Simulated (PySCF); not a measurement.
**CH5GeO (SMILES [CH3][GeH][OH]) at UTPSS/cc-pVDZ**

Aim: the vertical doublet–quartet gap of CH5GeO at UTPSS/cc-pVDZ, from 2 runs. Input form: a Python script.

The calculation is run with PySCF 2.14.0.

2 further runs of the same task are left out: 2 set aside as unsound or not needed.

### 1 The system as given

CH5GeO: 8 atoms, total charge 0, spin state doublet. SMILES: `[CH3][GeH][OH]`. The coordinates come from a PBE0-D4/def2-TZVP relaxation. This is one conformer, not always the lowest.

Bond lengths: C1–Ge2 1.954 Å, Ge2–O3 1.792 Å, C1–H4 1.090 Å, C1–H5 1.092 Å, C1–H6 1.090 Å, Ge2–H7 1.564 Å, O3–H8 0.960 Å. Angles: C1–Ge2–O3 103.5°, C1–Ge2–H7 112.3°, O3–Ge2–H7 107.9°, Ge2–C1–H4 110.3°, Ge2–C1–H5 108.7°, Ge2–C1–H6 109.9°, Ge2–O3–H8 112.7°, H4–C1–H5 109.5°, H4–C1–H6 109.3°, H5–C1–H6 109.1°.

### 2 A single-point energy at UTPSS/cc-pVDZ

run.py

```python
from pyscf import gto, dft

mol = gto.Mole()
mol.atom = '''
C     -1.265550     1.582457    -1.025743
Ge     1.667116    -0.527045    -0.262672
O      0.302545    -3.342737     1.032546
H     -0.661026     3.416058    -1.745162
H     -2.357622     1.848719     0.705435
H     -2.449085     0.656302    -2.433400
H      3.405475     0.675955     1.802799
H      1.532379    -4.417991     1.820940
'''
mol.max_memory = 1860
mol.unit = 'bohr'
mol.verbose = 3
mol.spin = 1
mol.basis = 'cc-pvdz'
mol.build()

ks = dft.UKS(mol, xc='tpss')
ks.grids.level = 5
ks.conv_tol = 1e-10
ks.kernel()
if not ks.converged:
    ks = ks.newton().run(ks.mo_coeff, ks.mo_occ)

e_final = ks.e_tot
print(f'total energy: {e_final:.8f} hartree')
```

Run with:

```sh
OMP_NUM_THREADS=1 python run.py
```

Log:

```text
WARN: HOMO -0.181014780427783 >= LUMO -0.18101478042778

converged SCF energy = -2193.28425081131  <S^2> = 0.75157985  2S+1 = 2.0015792
total energy: -2193.28425081 hartree
```

Wall time 71 s (1 thread of Arm Neoverse V1, shared host); peak memory 0.48 GiB.

### 3 The quartet, same level

calc.py

```python
from pyscf import gto, dft

mol = gto.M(
    atom=[
    ('C', (-0.669700, 0.837400, -0.542800)),
    ('Ge', (0.882200, -0.278900, -0.139000)),
    ('O', (0.160100, -1.768900, 0.546400)),
    ('H', (-0.349800, 1.807700, -0.923500)),
    ('H', (-1.247600, 0.978300, 0.373300)),
    ('H', (-1.296000, 0.347300, -1.287700)),
    ('H', (1.802100, 0.357700, 0.954000)),
    ('H', (0.810900, -2.337900, 0.963600)),
],
    basis='cc-pvdz',
    spin=3,
    verbose=3,
    max_memory=1860,
)

ks = dft.UKS(mol, xc='tpss')
ks.conv_tol = 1e-10
ks.grids.level = 5
ks.kernel()
if not ks.converged:
    ks = ks.newton().run(ks.mo_coeff, ks.mo_occ)

e_final = ks.e_tot
print(f'total energy: {e_final:.8f} hartree')
```

Run with:

```sh
OMP_NUM_THREADS=1 python calc.py
```

Log:

```text
WARN: HOMO -0.0345777711952895 >= LUMO -0.341557766203346

WARN: HOMO 0.0307536352041189 >= LUMO -0.0482645724740269

WARN: HOMO -0.0283131765173041 >= LUMO -0.256531186886181

WARN: HOMO -0.0245467251360969 >= LUMO -0.233813669113471

WARN: HOMO -0.0250352374730092 >= LUMO -0.249848030812875

WARN: HOMO -0.0288624292471695 >= LUMO -0.26266175609609

WARN: HOMO -0.0333903455990607 >= LUMO -0.266856954058089

WARN: HOMO -0.0332696798360166 >= LUMO -0.268644914895954

WARN: HOMO -0.0335458035334195 >= LUMO -0.270237695559194

WARN: HOMO -0.0339416608654015 >= LUMO -0.270709832438055

WARN: HOMO -0.0337111876772287 >= LUMO -0.270314935804182

WARN: HOMO -0.0337627181976274 >= LUMO -0.270354011121328

WARN: HOMO -0.033738954304154 >= LUMO -0.270327274859969

WARN: HOMO -0.0337287188104045 >= LUMO -0.270321897696078

WARN: HOMO -0.0337252625369935 >= LUMO -0.270315370126169

WARN: HOMO -0.033722441088226 >= LUMO -0.270312809851904

WARN: HOMO -0.0337228888816528 >= LUMO -0.270313186319859

WARN: HOMO -0.0337228261660889 >= LUMO -0.270312909428061

WARN: HOMO -0.0337224615275935 >= LUMO -0.270311889312924

converged SCF energy = -2193.03556803293  <S^2> = 3.7552179  2S+1 = 4.0026081
total energy: -2193.03556803 hartree
```

Run time: 1.7 min. Hardware: 1 thread of Arm Neoverse V1, shared host; peak memory 0.48 GiB.

### 4 Results

Level: UTPSS/cc-pVDZ.

| quantity | value |
| --- | --- |
| doublet: total energy | -2193.28425 Eh |
| doublet: dipole moment | 0.58 D |
| doublet: HOMO energy (highest over α and β) | -4.50 eV |
| doublet: LUMO energy (lowest over α and β) | -3.01 eV |
| doublet: ⟨S²⟩ | 0.752 |
| quartet: total energy | -2193.03557 Eh |
| quartet: dipole moment | 1.36 D |
| quartet: HOMO energy (highest over α and β) | -0.92 eV |
| quartet: ⟨S²⟩ | 3.755 |
| vertical energy of the quartet above the doublet | 6.767 eV |

What this shows: At this shape the quartet lies 6.77 eV (156 kcal/mol) above the doublet. Mulliken charges (doublet) run from -0.37 on O3 to +0.32 on Ge2.
